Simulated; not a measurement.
## C₂H₂BrS (charge -1), SMILES C=C([S-])Br: energies of removing a hydrogen

Program: the DFT code, driven from Python.

`bde_c2h2brs.py`
```python
"""X-H bond energies of C2H2BrS(-) without relaxation."""

import dft as az


def single_point(molecule, charge=0, unpaired=0):
    calc = (
        molecule.calculation()
        .basis(gaussian="def2-TZVP")
        .functional("hf")
        .scf(lower_state_search="standard")
    )
    if charge:
        calc = calc.charge(charge)
    if unpaired:
        calc = calc.spin("collinear", total=unpaired)
    return calc.run().report["free_energy_ev"]

def without(molecule, index):
    rest = az.Crystal.molecule()
    for i, site in enumerate(molecule.cartesian_sites):
        if i != index:
            rest = rest.atom(site.symbol, site.position_ang)
    return rest

c2h2brs = (
    az.Crystal.molecule()
    .atom("C", [-0.81, -0.0485, 0.0161])
    .atom("C", [0.5304, -0.0416, -0.0015])
    .atom("S", [1.5906, -1.3928, 0.1522])
    .atom("Br", [1.4236, 1.6058, -0.216])
    .atom("H", [-1.3882, 0.8597, -0.0889])
    .atom("H", [-1.3464, -0.9827, 0.1381])
)

whole = single_point(c2h2brs, -1)
hydrogen = single_point(az.Crystal.molecule().atom("H", (0, 0, 0)), 0, 1)
print(f"E(molecule) = {whole:.5f} eV, E(H) = {hydrogen:.5f} eV")
for index in [5]:
    radical = single_point(without(c2h2brs, index), -1, 1)
    print(f"H{index}: homolysis {(radical + hydrogen - whole):.3f} eV")
```

```console
$ python bde_c2h2brs.py
E(molecule) = -82909.96452 eV, E(H) = -13.60052 eV
H5: homolysis 4.004 eV
```

What to keep in mind:
- These settings explore the input space; basis and method may be short of convergence.
- The geometry is a force-field or estimated start, not a minimum of this method, and the basis set is short of its limit. All parts are taken at fixed geometry, without zero-point energy.
- The expectation value of S² is noticeably off S(S+1) in at least one run, so that state is spin-contaminated.
- Hartree-Fock leaves correlation out, so bond, atomisation and ionisation energies come out well too low.
- The spin-orbit lowering of heavy atoms is left out.
- Anions want diffuse functions, which this basis lacks.
- Timing: 11 s on 1 thread of AMD EPYC 9R45 96-Core Processor (Zen 5), on a shared host, peak memory 0.72 GiB.
